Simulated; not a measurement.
# CsLa4: one candidate of a structure search

Aim: relax a trial structure of CsLa4 and see where it ends.

Method: DFT PBE, scalar-relativistic, plane waves, PAW.

2 further runs of the same task are left out: 1 that didn't finish, 1 set aside as unsound or not needed.

## (1) The starting structure

Symmetry: P6/mmm, No. 191, hexagonal system. The conventional cell has a = 5.766 Å, b = 5.766 Å, c = 7.019 Å, α = 90.00°, β = 90.00°, γ = 120.00°. Around Cs (site symmetry 6/mmm) lie 2 La at 3.51 Å. La (site symmetry mmm) is surrounded by 6 La at 2.88 Å. Around La (site symmetry 6/mmm) lie 6 La at 2.88 Å.

Coordinates:

```cif
data_structure
_symmetry_space_group_name_H-M 'P6/mmm'
_symmetry_Int_Tables_number 191
_cell_length_a 5.7656
_cell_length_b 5.7656
_cell_length_c 7.0185
_cell_angle_alpha 90.000
_cell_angle_beta 90.000
_cell_angle_gamma 120.000
_cell_volume 202.06
loop_
_atom_site_label
_atom_site_type_symbol
_atom_site_symmetry_multiplicity
_atom_site_Wyckoff_symbol
_atom_site_fract_x
_atom_site_fract_y
_atom_site_fract_z
_atom_site_occupancy
Cs1 Cs 1 b 0.00000 0.00000 0.50000 1
La1 La 3 f 0.50000 0.00000 0.00000 1
La2 La 1 a 0.00000 0.00000 0.00000 1
```

The cell is invented: random cell by space group and Wyckoff sites (P6/mmm, No. 191). The dimensions are guesses.

## (2) Probe: one point on a coarse mesh

input.yaml reads:

```yaml
crystal:
  lattice:
    - [5.7656495, 0.0, 0.0]
    - [-2.88282475, 4.99319894, 0.0]
    - [0.0, 0.0, 7.0185282]
  atoms:
    - { symbol: Cs, position: [0.0, 0.0, 0.5] }
    - { symbol: La, position: [0.5, 0.0, 0.0] }
    - { symbol: La, position: [0.0, 0.5, 0.0] }
    - { symbol: La, position: [0.5, 0.5, 0.0] }
    - { symbol: La, position: [0.0, 0.0, 0.0] }
basis:
  ecutwfc: 420
kpoints:
  mp_grid: { grid: [3, 3, 4] }
hamiltonian:
  xc: pbe
scf:
  occupations: { method: gaussian, width: 0.1 }
  lower_state_search: "off"
output:
  forces: true
  stress: true
  eigenvalues: true
```

Launch:

```sh
> dft run input.yaml --threads 1 --pin off --max-ram 2560MiB --backend cpu --events-out ev --progress --plain --runs-dir out
```

Log, cut to the lines that bear on the results:

```text
Warning: RAYON_NUM_THREADS=1 ignored (pool sized by the plan → 1); use --threads N
[...]
Pseudopotentials: kind: paw
Pseudopotential: Cs, paw, valence charge 9, recommended cutoff 420 eV (normal), Cs.paw
Pseudopotential: La, paw, valence charge 11, recommended cutoff 420 eV (normal), La.paw
Functional definition: PBE
[...]
Crystal: 5 atoms, lattice volume = 202.057 Å³
Basis set: ecut = 420 eV, 3995 PW (Γ), exchange–correlation on 80×80×96 points (8 copies of the dense FFT grid, shifted against one another)
Bands: 32, of which v1, the nominal top of the filled ones, is band 27 counted from 1 (26 counted from 0)
Symmetry: 24 space group operations
Space group: P6/mmm (ITA 191), of the structure as read, at distance tolerance 5.9e-5 Å
[...]
SCF converged after 12 iterations
Free energy (F): -30664.067199 eV
[...]
E sigma→0 (E₀):  -30663.989287 eV
Entropy (-TS):   -0.155822 eV (-31.164 meV/atom)
Fermi energy:    9.336011 eV
[...]
--- Forces (eV/Å), atoms counted from 1 ---
  atom   1  Cs     0.00000000     0.00000000     0.00000000
  atom   2  La     0.00000000     0.00000000    -0.00000000
  atom   3  La     0.00000000     0.00000000     0.00000000
  atom   4  La     0.00000000     0.00000000    -0.00000000
  atom   5  La     0.00000000     0.00000000     0.00000000
[...]
--- Stress (GPa, compression-positive) ---
       14.936408       0.000000       0.000000
       -0.000000      14.936408      -0.000000
        0.000000      -0.000000       2.364740
  P = ⅓ Tr σ = 10.7459 GPa (107.459 kbar)
--- Band table (eV; the first three rows and the last of 9) ---
[...]
```

Wall time 4.9 s (1 thread of Arm Neoverse V2, shared host); peak memory 0.44 GiB.

Read-out: pressure 10.7 GPa, largest force 0.00 eV/Å, gap on this mesh none (metal). A cheap, loose relaxation comes first.

## (3) Coarse relaxation

input.yaml: that of step 2 with these lines changed.

```diff
@@ -24 +24,6 @@
   eigenvalues: true
+relax:
+  adjacent_minimum: "off"
+  f_tol: 0.04
+  max_steps: 70
+  cell: { stress_tol: 0.4 }
```

Launch:

```sh
> dft run input.yaml --threads 1 --pin off --max-ram 2560MiB --backend cpu --events-out ev --progress --plain --runs-dir out
```

Log:

```text
Warning: RAYON_NUM_THREADS=1 ignored (pool sized by the plan → 1); use --threads N
Engine: dft, aarch64-unknown-linux-gnu
[... 4 set-up lines as earlier in the session ...]
  parameter kappa = 0.804
  parameter beta = 0.06672455060314922
  exchange = pbe_x(kappa = kappa, mu = beta*pi^2/3)
  correlation = pbe_c(beta = beta)
Crystal: 5 atoms, lattice volume = 202.057 Å³
Basis set: ecut = 420 eV, 3995 PW (Γ), exchange–correlation on 80×80×96 points (8 copies of the dense FFT grid, shifted against one another)
Bands: 32, of which v1, the nominal top of the filled ones, is band 27 counted from 1 (26 counted from 0)
[... 2 set-up lines as earlier in the session ...]
k-points: 9 of 36
Non-local potential: Cs, projectors of the file, l = 0: 3, l = 1: 2, l = 2: 2, l = 3: 2
Non-local potential: La, projectors of the file, l = 0: 3, l = 1: 2, l = 2: 2, l = 3: 3
PAW form: soft (Blöchl's): semilocal exchange-correlation on the pseudo side does not see the compensation charge
PAW one-centre angular grid: Cs, 194 points (default); XC on 64 Gauss nodes
PAW one-centre angular grid: La, 590 points (default); XC on 64 Gauss nodes
Initial density: superposition of atomic densities (neutral atoms: chi_scale 0, normalization atom), corrected by the library's trained network
Initial wavefunctions: pseudopotential atomic-orbital guess
Functional: x = pbe(κ = 0.804, μ = 0.2195149727645171), c = pbe(β = 0.06672455060314922)
SCF iter   1: F=—  HF=-30664.187298 eV  |F-HF|=—  |Δ(HF+E_count)|=         —  Δρ=1.31e-2  dr2=8.35e-1  ethr=1.77e-3  ⟨swp⟩=6.2  Hψ=1440  notcnv=0
preconditioner: auto → LDOS  [metal: Δε(μ)=0.020 eV  Ē_g=4.444 eV  σ=0.100 eV  W_gap=0.11  n_scr=28 (ndim 8)  ℏωp=11.4 eV  f_vac=0.086  D(μ)=28.38/eV (n_scr^D=442)  β→1.0]
SCF iter   2: F=—  HF=-30664.045903 eV  |F-HF|=—  |Δ(HF+E_count)|=   1.41e-1  Δρ=7.94e-3  dr2=1.26e-1  ethr=1.57e-3  ⟨swp⟩=4.6  Hψ=659  notcnv=0
SCF iter   3: F=—  HF=-30664.065306 eV  |F-HF|=—  |Δ(HF+E_count)|=   1.94e-2  Δρ=5.06e-3  dr2=1.09e-1  ethr=2.38e-4  ⟨swp⟩=4.1  Hψ=581  notcnv=0
SCF iter   4: F=—  HF=-30664.068642 eV  |F-HF|=—  |Δ(HF+E_count)|=   3.34e-3  Δρ=2.32e-3  dr2=1.98e-2  ethr=2.05e-4  ⟨swp⟩=2.0  Hψ=305  notcnv=0
SCF iter   5: F=—  HF=-30664.067076 eV  |F-HF|=—  |Δ(HF+E_count)|=   1.57e-3  Δρ=1.50e-3  dr2=9.98e-3  ethr=3.73e-5  ⟨swp⟩=2.1  Hψ=363  notcnv=0
SCF iter   6: F=—  HF=-30664.067260 eV  |F-HF|=—  |Δ(HF+E_count)|=   1.83e-4  Δρ=7.64e-4  dr2=3.40e-3  ethr=1.88e-5  ⟨swp⟩=1.7  Hψ=311  notcnv=0
SCF iter   7: F=—  HF=-30664.067103 eV  |F-HF|=—  |Δ(HF+E_count)|=   1.56e-4  Δρ=4.43e-4  dr2=9.15e-4  ethr=6.41e-6  ⟨swp⟩=1.7  Hψ=336  notcnv=0
SCF iter   8: F=—  HF=-30664.066995 eV  |F-HF|=—  |Δ(HF+E_count)|=   1.08e-4  Δρ=2.40e-4  dr2=1.86e-4  ethr=1.73e-6  ⟨swp⟩=2.0  Hψ=355  notcnv=0
SCF iter   9: F=—  HF=-30664.067011 eV  |F-HF|=—  |Δ(HF+E_count)|=   1.59e-5  Δρ=1.22e-4  dr2=1.50e-5  ethr=3.50e-7  ⟨swp⟩=2.1  Hψ=396  notcnv=0
SCF iter  10: F=—  HF=-30664.067195 eV  |F-HF|=—  |Δ(HF+E_count)|=   1.84e-4  Δρ=4.83e-5  dr2=2.74e-6  ethr=2.83e-8  ⟨swp⟩=2.0  Hψ=523  notcnv=0
SCF iter  11: F=—  HF=-30664.067198 eV  |F-HF|=—  |Δ(HF+E_count)|=   3.13e-6  Δρ=1.81e-5  dr2=6.41e-7  ethr=5.17e-9  ⟨swp⟩=2.3  Hψ=481  notcnv=0
SCF iter  12: F=-30664.067199 eV  HF=-30664.067199 eV  |F-HF|=3.41e-8  |Δ(HF+E_count)|=   5.35e-7  Δρ=5.41e-6  dr2=2.49e-8  ethr=1.89e-10  ⟨swp⟩=7.1  Hψ=1704  notcnv=0
SCF 1 converged in 12 iterations: F = -30664.067199 eV  dr2 = 2.49e-8
relax step   1: F+E_penalty+E_count = -30664.06719863 eV  Δ(F+E_penalty+E_count) = +0.000e0 eV  max|allowed force component| = 1.241e-29 eV/Å  Δτ_max = 0.0000 Å  P = +10.746 GPa  Ω = 202.057 Å³  (12 SCF iters, dr2 threshold 1.00e-7 eV, accepted)
Crystal: 5 atoms, lattice volume = 223.769 Å³
Basis set: ecut = 420 eV, 4397 PW (Γ), exchange–correlation on 80×80×96 points (8 copies of the dense FFT grid, shifted against one another)
Initial density: handed on by an earlier stage of this run
Initial wavefunctions: those handed on with the density
SCF iter   1: F=—  HF=-30666.033563 eV  |F-HF|=—  |Δ(HF+E_count)|=         —  Δρ=1.82e-2  dr2=4.48e0  ethr=3.10e-3  ⟨swp⟩=10.3  Hψ=1529  notcnv=0
preconditioner: auto → LDOS  [metal: Δε(μ)=0.027 eV  Ē_g=4.583 eV  σ=0.100 eV  W_gap=0.15  n_scr=40 (ndim 8)  ℏωp=10.8 eV  f_vac=0.145  D(μ)=25.45/eV (n_scr^D=364)  β→1.0]
SCF iter   2: F=—  HF=-30665.564688 eV  |F-HF|=—  |Δ(HF+E_count)|=   4.69e-1  Δρ=1.01e-2  dr2=3.03e-1  ethr=3.10e-3  ⟨swp⟩=3.4  Hψ=500  notcnv=0
SCF iter   3: F=—  HF=-30665.579393 eV  |F-HF|=—  |Δ(HF+E_count)|=   1.47e-2  Δρ=3.30e-3  dr2=5.49e-2  ethr=5.72e-4  ⟨swp⟩=3.7  Hψ=522  notcnv=0
SCF iter   4: F=—  HF=-30665.578321 eV  |F-HF|=—  |Δ(HF+E_count)|=   1.07e-3  Δρ=1.30e-3  dr2=6.66e-3  ethr=1.04e-4  ⟨swp⟩=1.0  Hψ=296  notcnv=0
SCF iter   5: F=—  HF=-30665.579995 eV  |F-HF|=—  |Δ(HF+E_count)|=   1.67e-3  Δρ=3.48e-4  dr2=3.08e-4  ethr=1.26e-5  ⟨swp⟩=2.1  Hψ=390  notcnv=0
SCF iter   6: F=—  HF=-30665.580164 eV  |F-HF|=—  |Δ(HF+E_count)|=   1.69e-4  Δρ=1.55e-4  dr2=6.56e-5  ethr=5.81e-7  ⟨swp⟩=2.1  Hψ=518  notcnv=0
SCF iter   7: F=—  HF=-30665.580187 eV  |F-HF|=—  |Δ(HF+E_count)|=   2.34e-5  Δρ=7.58e-5  dr2=2.98e-5  ethr=1.24e-7  ⟨swp⟩=2.6  Hψ=463  notcnv=0
SCF iter   8: F=—  HF=-30665.580187 eV  |F-HF|=—  |Δ(HF+E_count)|=   2.86e-7  Δρ=3.65e-5  dr2=8.72e-6  ethr=5.62e-8  ⟨swp⟩=1.8  Hψ=319  notcnv=0
SCF iter   9: F=—  HF=-30665.580186 eV  |F-HF|=—  |Δ(HF+E_count)|=   1.03e-6  Δρ=2.32e-5  dr2=1.81e-6  ethr=1.65e-8  ⟨swp⟩=1.9  Hψ=315  notcnv=0
SCF iter  10: F=-30665.580186 eV  HF=-30665.580186 eV  |F-HF|=6.54e-9  |Δ(HF+E_count)|=   3.67e-7  Δρ=9.12e-6  dr2=1.83e-7  ethr=9.43e-10  ⟨swp⟩=10.9  Hψ=1713  notcnv=0
SCF 2 converged in 10 iterations: F = -30665.580186 eV  dr2 = 1.83e-7
relax step   2: F+E_penalty+E_count = -30665.58018613 eV  Δ(F+E_penalty+E_count) = -1.513e0 eV  max|allowed force component| = 3.576e-30 eV/Å  Δτ_max = 0.0000 Å  P = +6.539 GPa  Ω = 223.769 Å³  energy of the carried Pulay correction = -8.459e-4 eV  (10 SCF iters, dr2 threshold 5.00e-7 eV, accepted)
Crystal: 5 atoms, lattice volume = 247.146 Å³
Basis set: ecut = 420 eV, 4775 PW (Γ), exchange–correlation on 80×80×96 points (8 copies of the dense FFT grid, shifted against one another)
SCF iter   1: F=—  HF=-30666.946887 eV  |F-HF|=—  |Δ(HF+E_count)|=         —  Δρ=1.42e-2  dr2=3.38e0  ethr=3.10e-3  ⟨swp⟩=10.4  Hψ=1619  notcnv=0
preconditioner: auto → LDOS  [metal: Δε(μ)=0.064 eV  Ē_g=4.325 eV  σ=0.100 eV  W_gap=0.35  n_scr=40 (ndim 8)  ℏωp=10.3 eV  f_vac=0.154  D(μ)=20.41/eV (n_scr^D=236)  β→1.0]
SCF iter   2: F=—  HF=-30666.549538 eV  |F-HF|=—  |Δ(HF+E_count)|=   3.97e-1  Δρ=5.46e-3  dr2=1.28e-1  ethr=3.10e-3  ⟨swp⟩=4.0  Hψ=485  notcnv=0
SCF iter   3: F=—  HF=-30666.555095 eV  |F-HF|=—  |Δ(HF+E_count)|=   5.56e-3  Δρ=1.91e-3  dr2=1.33e-2  ethr=2.41e-4  ⟨swp⟩=3.2  Hψ=567  notcnv=0
SCF iter   4: F=—  HF=-30666.554931 eV  |F-HF|=—  |Δ(HF+E_count)|=   1.65e-4  Δρ=6.65e-4  dr2=1.48e-3  ethr=2.52e-5  ⟨swp⟩=2.2  Hψ=494  notcnv=0
SCF iter   5: F=—  HF=-30666.555712 eV  |F-HF|=—  |Δ(HF+E_count)|=   7.81e-4  Δρ=2.22e-4  dr2=1.67e-4  ethr=2.79e-6  ⟨swp⟩=2.6  Hψ=477  notcnv=0
SCF iter   6: F=—  HF=-30666.555943 eV  |F-HF|=—  |Δ(HF+E_count)|=   2.31e-4  Δρ=5.43e-5  dr2=1.77e-5  ethr=3.16e-7  ⟨swp⟩=2.7  Hψ=565  notcnv=0
SCF iter   7: F=—  HF=-30666.555948 eV  |F-HF|=—  |Δ(HF+E_count)|=   5.79e-6  Δρ=1.84e-5  dr2=3.72e-6  ethr=3.34e-8  ⟨swp⟩=2.7  Hψ=508  notcnv=0
SCF iter   8: F=-30666.555948 eV  HF=-30666.555948 eV  |F-HF|=6.28e-8  |Δ(HF+E_count)|=   3.29e-8  Δρ=4.66e-6  dr2=1.33e-7  ethr=9.43e-10  ⟨swp⟩=9.6  Hψ=1915  notcnv=0
the search or the solves at the SCF's close seem to have found levels that the self-consistency loop had missed (the run counts 1). By its estimate they hold under 1e-12 electrons; where the run keeps them, the occupations were computed again with them
SCF 3 converged in 8 iterations: F = -30666.555948 eV  dr2 = 1.33e-7
relax step   3: F+E_penalty+E_count = -30666.55594839 eV  Δ(F+E_penalty+E_count) = -9.758e-1 eV  max|allowed force component| = 1.591e-30 eV/Å  Δτ_max = 0.0000 Å  P = +3.862 GPa  Ω = 247.146 Å³  energy of the carried Pulay correction = -1.665e-3 eV  (8 SCF iters, dr2 threshold 5.00e-7 eV, accepted)
[... 14 lines left out ...]
relax step   4: F+E_penalty+E_count = -30667.06746963 eV  Δ(F+E_penalty+E_count) = -5.115e-1 eV  max|allowed force component| = 1.189e-29 eV/Å  Δτ_max = 0.0000 Å  P = +1.472 GPa  Ω = 271.582 Å³  energy of the carried Pulay correction = -2.434e-3 eV  (10 SCF iters, dr2 threshold 5.00e-7 eV, accepted)
[... 14 lines left out ...]
relax step   5: F+E_penalty+E_count = -30667.17330106 eV  Δ(F+E_penalty+E_count) = -1.058e-1 eV  max|allowed force component| = 2.840e-30 eV/Å  Δτ_max = 0.0000 Å  P = +0.360 GPa  Ω = 289.106 Å³  energy of the carried Pulay correction = -2.943e-3 eV  (9 SCF iters, dr2 threshold 5.00e-7 eV, accepted)
[... 12 lines left out ...]
relax step   6: F+E_penalty+E_count = -30667.23401531 eV  Δ(F+E_penalty+E_count) = -6.071e-2 eV  max|allowed force component| = 4.266e-30 eV/Å  Δτ_max = 0.0000 Å  P = +0.688 GPa  Ω = 289.106 Å³  stress off target by 8.22e-1 GPa  SCF on the basis re-selected at this cell (its energy is not comparable with the rows above)  (7 SCF iters)
[... 15 lines left out ...]
relax step   7: F+E_penalty+E_count = -30667.27341367 eV  Δ(F+E_penalty+E_count) = -3.940e-2 eV  max|allowed force component| = 1.562e-29 eV/Å  Δτ_max = 0.0000 Å  P = +0.350 GPa  Ω = 301.585 Å³  energy of the carried Pulay correction = -2.538e-4 eV  (9 SCF iters, dr2 threshold 5.00e-7 eV, accepted)
[... 15 lines left out ...]
relax step   8: F+E_penalty+E_count = -30667.29362410 eV  Δ(F+E_penalty+E_count) = -2.021e-2 eV  max|allowed force component| = 2.491e-30 eV/Å  Δτ_max = 0.0000 Å  P = +0.095 GPa  Ω = 316.746 Å³  energy of the carried Pulay correction = -7.638e-4 eV  (10 SCF iters, accepted)
Basis set: ecut = 420 eV, 6199 PW (Γ), exchange–correlation on 96×96×108 points (8 copies of the dense FFT grid, shifted against one another)
iter 1 solved again at ethr=2.79e-6 eV; its pass at ethr=3.10e-3 eV (dr2=1.48e-3 eV) is discarded
SCF iter   1: F=—  HF=-30667.294014 eV  |F-HF|=—  |Δ(HF+E_count)|=         —  Δρ=1.93e-5  dr2=1.79e-7  ethr=2.79e-6  ⟨swp⟩=5.0  Hψ=2307  notcnv=0
eigensolver tolerance schedule: the retry pair's looser diagonalisation over-reported the residual by 8232.48 of it (diagonalisation noise at an unbounded share of the residual, at the tolerance the schedule requests for it); recorded, not acted on — ethr = c·dr2/N_el stays at c = 1.0e-1
preconditioner: auto → LDOS  [metal: Δε(μ)=0.045 eV  Ē_g=4.121 eV  σ=0.100 eV  W_gap=0.25  n_scr=52 (ndim 8)  ℏωp=9.1 eV  f_vac=0.170  D(μ)=14.52/eV (n_scr^D=144)  β→1.0]
SCF iter   2: F=—  HF=-30667.294055 eV  |F-HF|=—  |Δ(HF+E_count)|=   4.04e-5  Δρ=2.74e-6  dr2=6.23e-8  ethr=3.38e-10  ⟨swp⟩=4.4  Hψ=942  notcnv=0
SCF iter   3: F=—  HF=-30667.294055 eV  |F-HF|=—  |Δ(HF+E_count)|=   7.75e-9  Δρ=1.09e-6  dr2=4.18e-9  ethr=1.18e-10  ⟨swp⟩=3.0  Hψ=564  notcnv=0
SCF iter   4: F=-30667.294055 eV  HF=-30667.294055 eV  |F-HF|=1.86e-9  |Δ(HF+E_count)|=  7.13e-10  Δρ=5.09e-7  dr2=2.80e-9  ethr=6.04e-12  ⟨swp⟩=23.4  Hψ=1501  notcnv=0
the search or the solves at the SCF's close may have found levels that the self-consistency loop had missed (the run counts none). By its estimate they hold under 1e-12 electrons; where the run keeps them, the occupations were computed again with them
SCF 9 converged in 4 iterations: F = -30667.294055 eV  dr2 = 2.80e-9
relax step   9: F+E_penalty+E_count = -30667.29405471 eV  Δ(F+E_penalty+E_count) = -4.306e-4 eV  max|allowed force component| = 3.372e-30 eV/Å  Δτ_max = 0.0000 Å  P = +0.094 GPa  Ω = 316.746 Å³  stress off target by 1.29e-1 GPa  SCF on the basis re-selected at this cell (its energy is not comparable with the rows above)  (4 SCF iters)
basis re-selected at this cell: Δ(F+E_penalty+E_count) = -4.306e-4 eV, ΔP = -0.001 GPa vs the last step (what re-selecting the basis moved, of the pressure what is left beyond the Pulay correction that the steps carried, after the strain that the cell walked since its last selection, with what the two solves' SCF thresholds leave and, on support functions, any second-order correction that the steps lacked; it is no measure of the basis error at this ecutwfc). The dense FFT grid was sized anew with the basis: this SCF ran on 48×48×54 points, the steps before it on 48×48×50, so part of this shift can come from that change (see relax.cell in the input reference). This SCF's stress stands 1.29e-1 GPa from its target on what of the cell is left free (relax.cell.stress_tol is 4.00e-1 GPa) and its largest allowed force component is 3.37e-30 eV/Å (relax.f_tol is 4.00e-2 eV/Å): within both
SCF converged after 4 iterations
Free energy (F): -30667.294055 eV
Harris-Foulkes:  -30667.294055 eV  (|F-HF|=1.86e-9)
Internal energy: -30667.221463 eV  (E = F + TS)
E sigma→0 (E₀):  -30667.257759 eV
Entropy (-TS):   -0.072592 eV (-14.518 meV/atom)
Fermi energy:    5.143143 eV
--- Per-component energies (eV) ---
  E_band       = -495.743616
  E_kinetic    = 916.326019
  E_local      = -3463.981728  (includes V_loc(G=0)·N_el)
  E_nonlocal   = 407.304268
  E_hartree    = 1314.263924
  E_xc         = -729.251456
  E_vxc        = -713.594771  (∫ρ·V_xc dr)
  E_paw        = -26728.998667  (= ΣΔE_a)
  E_vpaw       = -270.328368  (= ΣTr[D̂ρ^β])
  E_aug_tail   = -0.000002  (compensation charges beyond the density's cutoff)
  E_ewald      = -2382.883821
  E_smearing   = -0.072592  (= −TS)
  E_closure    = 0.000000  (closes the sum)
  Σ components = -30667.294055   (vs F -30667.294055, Δ=0.00e0)
--- Forces (eV/Å), atoms counted from 1 ---
  atom   1  Cs    -0.00000000     0.00000000     0.00000000
  atom   2  La     0.00000000     0.00000000     0.00000000
  atom   3  La    -0.00000000     0.00000000     0.00000000
  atom   4  La     0.00000000    -0.00000000     0.00000000
  atom   5  La     0.00000000    -0.00000000     0.00000000
  max |Σ_I F_I| component: 4.17e-30 eV/Å
--- Stress (GPa, compression-positive) ---
        0.076761       0.000000       0.000000
        0.000000       0.076761       0.000000
        0.000000       0.000000       0.128783
  P = ⅓ Tr σ = 0.0941 GPa (0.941 kbar)
--- Band table (eV; the first three rows and the last of 9) ---
  k-point 0: bands = ["-27.7827", "-27.5240", "-27.5240", "-27.4410", "-17.8473", "-12.2771", "-12.2436", "-12.2436", "-11.5850", "-11.2619", "-11.2619", "-11.2561", "-10.8877", "-10.8514", "-10.8514", "-10.4332", "-10.4332", "-4.7332", "-4.6265", "-4.6265", "3.0020", "3.8456", "3.8467", "3.8467", "4.4266", "4.4266", "4.7071", "4.7394", "6.2816", "6.3487", "6.3591", "6.6601"]
  k-point 1: bands = ["-27.7827", "-27.5240", "-27.5240", "-27.4410", "-17.8487", "-12.2771", "-12.2436", "-12.2436", "-11.5811", "-11.2619", "-11.2619", "-11.2470", "-10.8877", "-10.8513", "-10.8513", "-10.4332", "-10.4332", "-4.7867", "-4.6286", "-4.6286", "3.1151", "3.8522", "3.8522", "3.8546", "4.5185", "4.5185", "4.7069", "4.8144", "6.0440", "6.3488", "6.6413", "6.6461"]
  k-point 2: bands = ["-27.7827", "-27.5240", "-27.5240", "-27.4410", "-17.8501", "-12.2771", "-12.2435", "-12.2435", "-11.5774", "-11.2620", "-11.2620", "-11.2376", "-10.8877", "-10.8513", "-10.8513", "-10.4332", "-10.4332", "-4.8394", "-4.6307", "-4.6307", "3.2310", "3.8578", "3.8578", "3.8628", "4.6222", "4.6222", "4.6760", "5.0487", "5.5437", "6.3488", "6.6164", "6.6164"]
  k-point 8: bands = ["-27.6314", "-27.6314", "-27.5725", "-27.4445", "-17.8500", "-11.7515", "-11.7515", "-11.5665", "-11.5290", "-11.5290", "-11.3864", "-11.3864", "-11.3653", "-11.2113", "-10.8414", "-10.8013", "-10.8013", "-4.8370", "-4.6342", "-4.6342", "5.0842", "5.1138", "5.1138", "5.1832", "5.1832", "5.3399", "5.3473", "5.3473", "5.3475", "5.5014", "5.5014", "6.1292"]
--- Relaxed structure (7 steps of the walk, 7 accepted, 2 SCFs on fresh bases) ---
  F+E_penalty+E_count = -30667.29405471 eV   max|allowed force component| = 3.372e-30 eV/Å   (the final SCF, on the basis selected at the relaxed cell)
  cell:  # Å, volume = 316.7457 Å³
    - [6.981257837407214, 1.7661779069100335e-33, 5.046222591171524e-34]
    - [-3.490628918703607, 6.045946637563859, -1.1399992614706257e-33]
    - [6.142769439341173e-34, -1.2477500423661752e-33, 7.504344717304529]
  atoms:
    - { symbol: Cs, position: [4.484228434838159e-34, 2.7802806208204016e-34, 0.49999999999999994] }
    - { symbol: La, position: [0.5, -3.0640893201873703e-35, 2.0320374966353423e-34] }
    - { symbol: La, position: [-3.311499004654284e-69, 0.5, -1.4191247941229876e-34] }
    - { symbol: La, position: [0.5, 0.5, 1.2427614328311032e-34] }
    - { symbol: La, position: [1.501707385164779e-34, 2.1289419157964705e-35, -6.541451415177918e-35] }
```

Wall time 51 s (1 thread of Arm Neoverse V2, shared host); peak memory 0.54 GiB.

Step by step:

```
step  E - E(step 1) (eV/cell)  largest force component (eV/Å)  pressure (GPa)  volume (Å³)
   1                   0.0000                          0.0000           10.75       202.06
   2                  -1.5130                          0.0000            6.54       223.77
   3                  -2.4887                          0.0000            3.86       247.15
   4                  -3.0003                          0.0000            1.47       271.58
   5                  -3.1061                          0.0000            0.36       289.11
   6                  -3.1668                          0.0000            0.69       289.11
   7                  -3.2062                          0.0000            0.35       301.59
   8                  -3.2264                          0.0000            0.10       316.75
   9                  -3.2269                          0.0000            0.09       316.75
```

Step 1 is the start. Steps 6, 9 each repeat the geometry before them on a plane-wave basis chosen anew, so the energy can jump there without any move.

|  | before | after | change |
| --- | --- | --- | --- |
| a (Å) | 5.766 | 6.981 | +21.1 % |
| b (Å) | 5.766 | 6.981 | +21.1 % |
| c (Å) | 7.019 | 7.504 | +6.9 % |
| volume (Å³/atom) | 40.41 | 63.35 | +56.8 % |
| shortest distance (Å) | 2.883 | 3.491 | +21.1 % |
| space group (0.01 Å) | P6/mmm | P6/mmm | same |

The run keeps the 24 symmetry operations of the start, so it could not have lowered the symmetry.

(Part 1 of 2 ends here.)
